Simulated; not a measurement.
Geometry optimisation, DFT PBE, scalar-relativistic, plane waves, PAW.

Input:

```yaml
accuracy: low
crystal:
  lattice:
    - [-4.296, -2.480297, 7.643333]
    - [4.296, -2.480297, 7.643333]
    - [0.0, 4.960594, 7.643333]
  atoms:
    - { symbol: Rb, position: [0.0, 0.0, 0.0] }
    - { symbol: La, position: [0.5, 0.5, 0.5] }
    - { symbol: S, position: [0.2337, 0.2337, 0.2337] }
    - { symbol: S, position: [0.7663, 0.7663, 0.7663] }
    - { symbol: Rb, position: [0.5, 0.5, 0.0] }
    - { symbol: La, position: [0.0, 0.0, 0.5] }
    - { symbol: S, position: [0.7337, 0.7337, 0.2337] }
    - { symbol: S, position: [0.2663, 0.2663, 0.7663] }
    - { symbol: Rb, position: [0.5, 0.0, 0.5] }
    - { symbol: La, position: [0.0, 0.5, 0.0] }
    - { symbol: S, position: [0.7337, 0.2337, 0.7337] }
    - { symbol: S, position: [0.2663, 0.7663, 0.2663] }
    - { symbol: Rb, position: [0.0, 0.5, 0.5] }
    - { symbol: La, position: [0.5, 0.0, 0.0] }
    - { symbol: S, position: [0.2337, 0.7337, 0.7337] }
    - { symbol: S, position: [0.7663, 0.2663, 0.2663] }
    - { symbol: C, position: [0.6196653, 0.6287028, 0.126626], spin: 1.0 }
magnetization:
  spin_polarized: true
basis:
  ecutwfc: 420.0
kpoints:
  mp_grid: { grid: [1, 1, 1] }
hamiltonian:
  xc: pbe
scf:
  occupations: { method: fermi_dirac, width: 0.05 }
  lower_state_search: "off"
relax:
  f_tol: 0.08
  max_steps: 25
  adjacent_minimum: "off"
```

Command:

```bash
$ dft run input.yaml --threads 1 --pin off --max-ram 3072MiB --backend cpu --events-out ev --progress --plain --runs-dir out
```

**Question.** Where does it end, and by what steps?

**Answer.** The run converged. The threshold is loose, so the end isn't yet a minimum. Limits of this set-up: coarse k mesh, low accuracy level. After 16 steps the energy has fallen by 2.314 eV; C17 moved furthest, 1.89 Å. Parted: Rb5–C17. Joined: S7–C17.

```tsv
step	energy less start (eV)	largest force component (eV/Å)	accepted
0	0.0000	2.195	yes
1	-0.5616	2.097	yes
2	-1.0817	1.942	yes
3	-1.4558	0.870	yes
4	-1.7396	0.448	yes
5	-1.8780	0.565	yes
6	-1.9840	0.491	yes
7	-2.0737	0.585	yes
8	-2.1704	0.187	yes
9	-2.2237	0.244	yes
10	-2.2280	0.107	yes
11	-2.2370	0.085	yes
12	-2.2509	0.764	yes
13	-2.2732	0.648	yes
14	-2.3082	0.175	yes
15	-2.3101	0.106	yes
16	-2.3145	0.021	yes
```

```xyz
17
Lattice="-4.2960 -2.4803 7.6433 4.2960 -2.4803 7.6433 0.0000 4.9606 7.6433" Properties=species:S:1:pos:R:3
Rb -0.110 -0.088 -0.115
La -0.063 -0.071 11.422
S 0.051 0.014 5.065
S 0.063 -0.004 17.300
Rb -0.007 -2.484 7.396
La -0.015 2.471 3.519
S 0.486 -2.200 13.738
S -0.099 2.423 9.957
Rb -1.685 1.506 7.604
La 2.108 -1.264 3.431
S -2.269 1.170 12.883
S 2.034 -1.306 9.854
Rb 2.019 1.188 7.528
La -2.241 -1.260 3.778
S 2.186 1.276 12.709
S -2.120 -1.185 9.658
C -0.299 -2.654 12.362
```

Time of the run: 56 s on 1 thread of AMD EPYC 9R45 96-Core Processor (Zen 5) (shared host), peak memory 0.81 GiB.
